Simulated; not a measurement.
# Sr2C3: a trial structure relaxed, part 3 of 4

Where does Sr2C3 go from the start given, corundum type (R-3c, No. 167)?

DFT PBE, scalar-relativistic, plane waves, PAW.

### Step 4. A loose first relaxation

Input file input.yaml:

```yaml
crystal:
  lattice:
    - [2.8714659683, 1.6578416498, 6.5693736525]
    - [-2.8714659683, 1.6578416498, 6.5693736525]
    - [0.0, -3.3156832996, 6.5693736525]
  atoms:
    - { symbol: Sr, position: [0.3866400041, 0.3866400041, 0.3866400041] }
    - { symbol: Sr, position: [0.1133599959, 0.1133599959, 0.1133599959] }
    - { symbol: Sr, position: [0.6133599959, 0.6133599959, 0.6133599959] }
    - { symbol: Sr, position: [0.8866400041, 0.8866400041, 0.8866400041] }
    - { symbol: C, position: [0.3988897249, 0.1011102751, 0.25] }
    - { symbol: C, position: [0.25, 0.3988897249, 0.1011102751] }
    - { symbol: C, position: [0.1011102751, 0.25, 0.3988897249] }
    - { symbol: C, position: [0.6011102751, 0.8988897249, 0.75] }
    - { symbol: C, position: [0.75, 0.6011102751, 0.8988897249] }
    - { symbol: C, position: [0.8988897249, 0.75, 0.6011102751] }
basis:
  ecutwfc: 420
kpoints:
  mp_grid: { grid: [6, 6, 6] }
hamiltonian:
  xc: pbe
scf:
  occupations: { method: gaussian, width: 0.1 }
  lower_state_search: "off"
output:
  forces: true
  stress: true
  eigenvalues: true
relax:
  adjacent_minimum: "off"
  f_tol: 0.04
  max_steps: 70
  cell: { stress_tol: 0.4 }
```

Started as:

```sh
$ dft run input.yaml --threads 1 --pin off --max-ram 2560MiB --backend cpu --events-out ev --progress --plain --runs-dir out
```

What it wrote:

```text
Warning: RAYON_NUM_THREADS=1 ignored (pool sized by the plan → 1); use --threads N
Engine: dft, aarch64-unknown-linux-gnu
Pseudopotentials: kind: paw
Pseudopotential: Sr, paw, valence charge 10, recommended cutoff 420 eV (normal), Sr.paw
Pseudopotential: C, paw, valence charge 4, recommended cutoff 420 eV (normal), C.paw
Functional definition: PBE
  parameter kappa = 0.804
  parameter beta = 0.06672455060314922
  exchange = pbe_x(kappa = kappa, mu = beta*pi^2/3)
  correlation = pbe_c(beta = beta)
Crystal: 10 atoms, lattice volume = 187.638 Å³
Basis set: ecut = 420 eV, 3729 PW (Γ), exchange–correlation on 100×100×100 points (8 copies of the dense FFT grid, shifted against one another)
Bands: 42, of which v1, the nominal top of the filled ones, is band 32 counted from 1 (31 counted from 0)
Symmetry: 12 space group operations
Space group: R-3c (ITA 167), of the structure as read, at distance tolerance 5.7e-5 Å
k-points: 32 of 216
Non-local potential: Sr, projectors of the file, l = 0: 3, l = 1: 2, l = 2: 2
Non-local potential: C, projectors of the file, l = 0: 2, l = 1: 2, l = 2: 1
PAW form: soft (Blöchl's): semilocal exchange-correlation on the pseudo side does not see the compensation charge
PAW one-centre angular grid: Sr, 110 points (default); XC on 64 Gauss nodes
PAW one-centre angular grid: C, 110 points (default); XC on 64 Gauss nodes
Initial density: superposition of atomic densities (neutral atoms: chi_scale 0, normalization atom), corrected by the library's trained network
Initial wavefunctions: pseudopotential atomic-orbital guess
Functional: x = pbe(κ = 0.804, μ = 0.2195149727645171), c = pbe(β = 0.06672455060314922)
SCF iter   1: F=—  HF=-15678.577865 eV  |F-HF|=—  |Δ(HF+E_count)|=         —  Δρ=7.03e-3  dr2=1.16e-1  ethr=1.77e-3  ⟨swp⟩=11.1  Hψ=8234  notcnv=0  defer=8
preconditioner: auto → Kerker (q_TF=auto, 2.281 Å⁻¹)  [metal: Δε(μ)=0.000 eV  Ē_g=13.466 eV  σ=0.100 eV  W_gap=0.00  n_scr=34 (ndim 8)  ℏωp=20.3 eV  f_vac=0.000  D(μ)=2.74/eV (n_scr^D=14)]
SCF iter   2: F=—  HF=-15678.562018 eV  |F-HF|=—  |Δ(HF+E_count)|=   1.58e-2  Δρ=3.95e-3  dr2=4.36e-2  ethr=1.81e-4  ⟨swp⟩=2.1  Hψ=1884  notcnv=0  defer=7
SCF iter   3: F=—  HF=-15678.553928 eV  |F-HF|=—  |Δ(HF+E_count)|=   8.09e-3  Δρ=7.67e-4  dr2=1.41e-3  ethr=6.81e-5  ⟨swp⟩=2.0  Hψ=1696  notcnv=0  defer=7
SCF iter   4: F=—  HF=-15678.554025 eV  |F-HF|=—  |Δ(HF+E_count)|=   9.67e-5  Δρ=2.79e-4  dr2=3.72e-4  ethr=2.21e-6  ⟨swp⟩=2.0  Hψ=1729  notcnv=0  defer=7
SCF iter   5: F=—  HF=-15678.554062 eV  |F-HF|=—  |Δ(HF+E_count)|=   3.75e-5  Δρ=1.07e-4  dr2=4.19e-5  ethr=5.81e-7  ⟨swp⟩=3.0  Hψ=2228  notcnv=0  defer=7
SCF iter   6: F=—  HF=-15678.554155 eV  |F-HF|=—  |Δ(HF+E_count)|=   9.29e-5  Δρ=2.89e-5  dr2=2.56e-6  ethr=6.54e-8  ⟨swp⟩=2.0  Hψ=1611  notcnv=0  defer=43
SCF iter   7: F=—  HF=-15678.554156 eV  |F-HF|=—  |Δ(HF+E_count)|=   5.61e-7  Δρ=9.00e-6  dr2=2.12e-7  ethr=4.00e-9  ⟨swp⟩=2.1  Hψ=2021  notcnv=0  defer=43
SCF iter   8: F=-15678.554156 eV  HF=-15678.554156 eV  |F-HF|=1.49e-8  |Δ(HF+E_count)|=   9.35e-8  Δρ=2.68e-6  dr2=1.72e-8  ethr=1.56e-10  ⟨swp⟩=12.8  Hψ=7151  notcnv=0
SCF 1 converged in 8 iterations: F = -15678.554156 eV  dr2 = 1.72e-8
relax step   1: F+E_penalty+E_count = -15678.55415601 eV  Δ(F+E_penalty+E_count) = +0.000e0 eV  max|allowed force component| = 1.943e-2 eV/Å  Δτ_max = 0.0000 Å  P = +0.132 GPa  Ω = 187.638 Å³  (8 SCF iters, dr2 threshold 1.00e-7 eV, accepted)
Initial density: handed on by an earlier stage of this run
Initial wavefunctions: pseudopotential atomic-orbital guess (no wavefunctions were taken with the density)
iter 1 solved again at ethr=7.38e-7 eV; its pass at ethr=3.10e-3 eV (dr2=4.72e-4 eV) is discarded
SCF iter   1: F=—  HF=-15678.554062 eV  |F-HF|=—  |Δ(HF+E_count)|=         —  Δρ=3.78e-6  dr2=2.38e-8  ethr=7.38e-7  ⟨swp⟩=4.0  Hψ=11449  notcnv=0
eigensolver tolerance schedule: the retry pair's looser diagonalisation over-reported the residual by 19846.13 of it (diagonalisation noise at an unbounded share of the residual, at the tolerance the schedule requests for it); recorded, not acted on — ethr = c·dr2/N_el stays at c = 1.0e-1
preconditioner: auto → Kerker (q_TF=auto, 2.281 Å⁻¹)  [metal: Δε(μ)=0.024 eV  Ē_g=13.492 eV  σ=0.100 eV  W_gap=0.13  n_scr=34 (ndim 8)  ℏωp=20.3 eV  f_vac=0.000  D(μ)=2.87/eV (n_scr^D=14)]
SCF iter   2: F=—  HF=-15678.554156 eV  |F-HF|=—  |Δ(HF+E_count)|=   9.45e-5  Δρ=2.33e-6  dr2=1.35e-8  ethr=3.72e-11  ⟨swp⟩=4.0  Hψ=3847  notcnv=0
iter 3 did not close the SCF: its close was put off for the readings that it lacked (scf_convergence_deferred on its scf_iter line)
SCF iter   3: F=-15678.554156 eV  HF=-15678.554156 eV  |F-HF|=2.73e-9  |Δ(HF+E_count)|=   3.89e-9  Δρ=1.42e-6  dr2=5.78e-9  ethr=2.11e-11  ⟨swp⟩=1.1  Hψ=1388  notcnv=0
iter 4 did not close the SCF: its close was put off for the readings that it lacked (scf_convergence_deferred on its scf_iter line)
SCF iter   4: F=-15678.554156 eV  HF=-15678.554156 eV  |F-HF|=1.29e-10  |Δ(HF+E_count)|=   3.86e-9  Δρ=5.80e-7  dr2=3.58e-10  ethr=9.04e-12  ⟨swp⟩=2.0  Hψ=2190  notcnv=0
iter 5 did not close the SCF: its close was put off for the readings that it lacked (scf_convergence_deferred on its scf_iter line)
SCF iter   5: F=-15678.554156 eV  HF=-15678.554156 eV  |F-HF|=4.00e-11  |Δ(HF+E_count)|=  3.64e-11  Δρ=2.40e-7  dr2=8.12e-11  ethr=1.00e-12  ⟨swp⟩=1.0  Hψ=1344  notcnv=0
SCF iter   6: F=-15678.554156 eV  HF=-15678.554156 eV  |F-HF|=0.00e0  |Δ(HF+E_count)|=  1.46e-11  Δρ=9.13e-8  dr2=1.31e-11  ethr=1.00e-12  ⟨swp⟩=4.6  Hψ=4699  notcnv=0
SCF 2 converged in 6 iterations: F = -15678.554156 eV  dr2 = 1.31e-11
relax step   2: F+E_penalty+E_count = -15678.55415601 eV  Δ(F+E_penalty+E_count) = -3.045e-9 eV  max|allowed force component| = 1.942e-2 eV/Å  Δτ_max = 0.0000 Å  P = +0.132 GPa  Ω = 187.638 Å³  stress off target by 2.75e-1 GPa  SCF on the basis re-selected at this cell (its energy is not comparable with the rows above)  (6 SCF iters)
basis re-selected at this cell: Δ(F+E_penalty+E_count) = -3.045e-9 eV, ΔP = +0.000 GPa vs the last step (what re-selecting the basis moved, of the pressure what is left beyond the Pulay correction that the steps carried, after the strain that the cell walked since its last selection, with what the two solves' SCF thresholds leave and, on support functions, any second-order correction that the steps lacked; it is no measure of the basis error at this ecutwfc). This SCF's stress stands 2.75e-1 GPa from its target on what of the cell is left free (relax.cell.stress_tol is 4.00e-1 GPa) and its largest allowed force component is 1.94e-2 eV/Å (relax.f_tol is 4.00e-2 eV/Å): within both
SCF converged after 6 iterations
Free energy (F): -15678.554156 eV
Harris-Foulkes:  -15678.554156 eV  (|F-HF|=0.00e0)
Internal energy: -15678.539819 eV  (E = F + TS)
E sigma→0 (E₀):  -15678.546987 eV
Entropy (-TS):   -0.014337 eV (-1.434 meV/atom)
Fermi energy:    8.273396 eV
--- Per-component energies (eV) ---
  E_band       = -361.512011
  E_kinetic    = 1511.524761
  E_local      = -3381.918153  (includes V_loc(G=0)·N_el)
  E_nonlocal   = 968.815514
  E_hartree    = 871.763684
  E_xc         = -981.934772
  E_vxc        = -1005.777964  (∫ρ·V_xc dr)
  E_paw        = -11370.321213  (= ΣΔE_a)
  E_vpaw       = -197.683511  (= ΣTr[D̂ρ^β])
  E_aug_tail   = 0.000032  (compensation charges beyond the density's cutoff)
  E_ewald      = -3296.469672
  E_smearing   = -0.014337  (= −TS)
  E_closure    = -0.000000  (closes the sum)
  Σ components = -15678.554156   (vs F -15678.554156, Δ=0.00e0)
--- Forces (eV/Å), atoms counted from 1 ---
  atom   1  Sr    -0.00000000    -0.00000000     0.01941925
  atom   2  Sr    -0.00000000     0.00000000    -0.01941925
  atom   3  Sr     0.00000000     0.00000000    -0.01941925
  atom   4  Sr     0.00000000    -0.00000000     0.01941925
  atom   5  C      0.01602347     0.00000000     0.00000000
  atom   6  C     -0.00801174     0.01387673    -0.00000000
  atom   7  C     -0.00801174    -0.01387673     0.00000000
  atom   8  C     -0.01602347     0.00000000     0.00000000
  atom   9  C      0.00801174    -0.01387673     0.00000000
  atom  10  C      0.00801174     0.01387673    -0.00000000
  max |Σ_I F_I| component: 1.27e-17 eV/Å
--- Stress (GPa, compression-positive) ---
        0.060573       0.000000       0.000000
       -0.000000       0.060573      -0.000000
        0.000000      -0.000000       0.274598
  P = ⅓ Tr σ = 0.1319 GPa (1.319 kbar)
--- Band table (eV; the first three rows and the last of 32) ---
  k-point 0: bands = ["-26.9338", "-26.9006", "-26.8428", "-26.8219", "-10.0469", "-9.8402", "-9.2274", "-9.2274", "-9.1508", "-9.1489", "-9.1489", "-8.9490", "-8.9490", "-8.9372", "-8.7570", "-8.7570", "-8.6108", "-8.2891", "0.1810", "0.1810", "0.3543", "0.3543", "2.8192", "2.8365", "3.0126", "3.9311", "6.1306", "6.1306", "6.3491", "6.3491", "8.0510", "8.0510", "9.1041", "9.1041", "9.2646", "10.1682", "11.3847", "11.3847", "11.8928", "11.8928", "12.0272", "12.0272"]
  k-point 1: bands = ["-26.9268", "-26.8976", "-26.8466", "-26.8281", "-10.0747", "-9.8845", "-9.2543", "-9.2405", "-9.1956", "-9.1799", "-9.0715", "-8.9619", "-8.8982", "-8.8562", "-8.8513", "-8.7513", "-8.4988", "-8.2990", "0.1375", "0.2253", "0.2966", "0.3744", "2.8299", "2.9363", "3.1335", "4.0280", "5.9909", "6.0636", "6.1935", "6.2642", "8.0499", "8.1118", "8.4651", "9.0021", "9.9600", "10.0707", "11.3545", "11.4190", "11.7226", "11.9655", "11.9778", "12.2692"]
  k-point 2: bands = ["-26.9089", "-26.8897", "-26.8567", "-26.8438", "-10.1160", "-9.9977", "-9.2772", "-9.2672", "-9.2516", "-9.0914", "-9.0221", "-8.9911", "-8.8967", "-8.8193", "-8.7856", "-8.7469", "-8.3928", "-8.3229", "0.0982", "0.1963", "0.3240", "0.4084", "2.8386", "2.9357", "3.6300", "4.1558", "5.7098", "5.7968", "5.9902", "6.0807", "7.9179", "7.9889", "8.3031", "8.8325", "9.9595", "10.7836", "11.0598", "11.1256", "11.5761", "11.7897", "11.9990", "12.3806"]
  k-point 31: bands = ["-26.9185", "-26.9185", "-26.8311", "-26.8311", "-9.9592", "-9.9592", "-9.2042", "-9.2042", "-9.2042", "-9.2042", "-9.0570", "-9.0570", "-8.8370", "-8.8370", "-8.8370", "-8.8370", "-8.4159", "-8.4159", "0.2744", "0.2744", "0.2744", "0.2744", "2.5554", "2.5554", "3.6872", "3.6872", "6.2280", "6.2280", "6.2280", "6.2280", "8.2740", "8.2740", "8.2740", "8.2740", "10.0730", "10.0730", "12.1080", "12.1080", "12.1080", "12.1080", "12.8776", "12.8776"]
--- Relaxed structure (1 steps of the walk, 1 accepted, 1 SCFs on fresh bases) ---
  F+E_penalty+E_count = -15678.55415601 eV   max|allowed force component| = 1.942e-2 eV/Å   (the final SCF, on the basis selected at the relaxed cell)
  cell:  # Å, volume = 187.6385 Å³
    - [2.8714659683287045, 1.6578416497834272, 6.5693736525]
    - [-2.8714659683287045, 1.6578416497834272, 6.5693736525]
    - [0.0, -3.3156832995668544, 6.5693736525]
  atoms:
    - { symbol: Sr, position: [0.3866400041, 0.3866400041, 0.3866400041] }
    - { symbol: Sr, position: [0.1133599959, 0.1133599959, 0.1133599959] }
    - { symbol: Sr, position: [0.6133599959, 0.6133599959, 0.6133599959] }
    - { symbol: Sr, position: [0.8866400041, 0.8866400041, 0.8866400041] }
    - { symbol: C, position: [0.3988897249, 0.10111027509999998, 0.25] }
    - { symbol: C, position: [0.24999999999999994, 0.39888972489999996, 0.10111027510000001] }
    - { symbol: C, position: [0.10111027509999998, 0.24999999999999997, 0.39888972489999996] }
    - { symbol: C, position: [0.6011102750999999, 0.8988897248999999, 0.7499999999999999] }
    - { symbol: C, position: [0.7499999999999999, 0.6011102750999999, 0.8988897248999999] }
    - { symbol: C, position: [0.8988897248999999, 0.7499999999999999, 0.6011102750999999] }
```

It took 37 s on 1 thread of Arm Neoverse V2, shared host; peak memory 0.53 GiB.

Step by step:

| step | E - E(step 1) (eV/cell) | largest force component (eV/Å) | pressure (GPa) | volume (Å³) |
| --- | --- | --- | --- | --- |
| 1 | 0.0000 | 0.0194 | 0.13 | 187.64 |
| 2 | 0.0000 | 0.0194 | 0.13 | 187.64 |

Step 1 is the start. Step 2 repeats the geometry before it on a plane-wave basis chosen anew for that cell, so its energy need not be comparable with the rows above.

Lengths and angles in the start's conventional setting:

|  | before | after | change |
| --- | --- | --- | --- |
| a (Å) | 5.743 | 5.743 | 0.0 % |
| b (Å) | 5.743 | 5.743 | 0.0 % |
| c (Å) | 19.708 | 19.708 | 0.0 % |
| volume (Å³/atom) | 18.76 | 18.76 | 0.0 % |
| shortest distance (Å) | 1.481 | 1.481 | 0.0 % |
| space group (0.01 Å) | R-3c | R-3c | same |

Forces and stress were held to the start's 12 operations: a distortion of lower symmetry was not tested.

(Continued in part 4 of 4.)
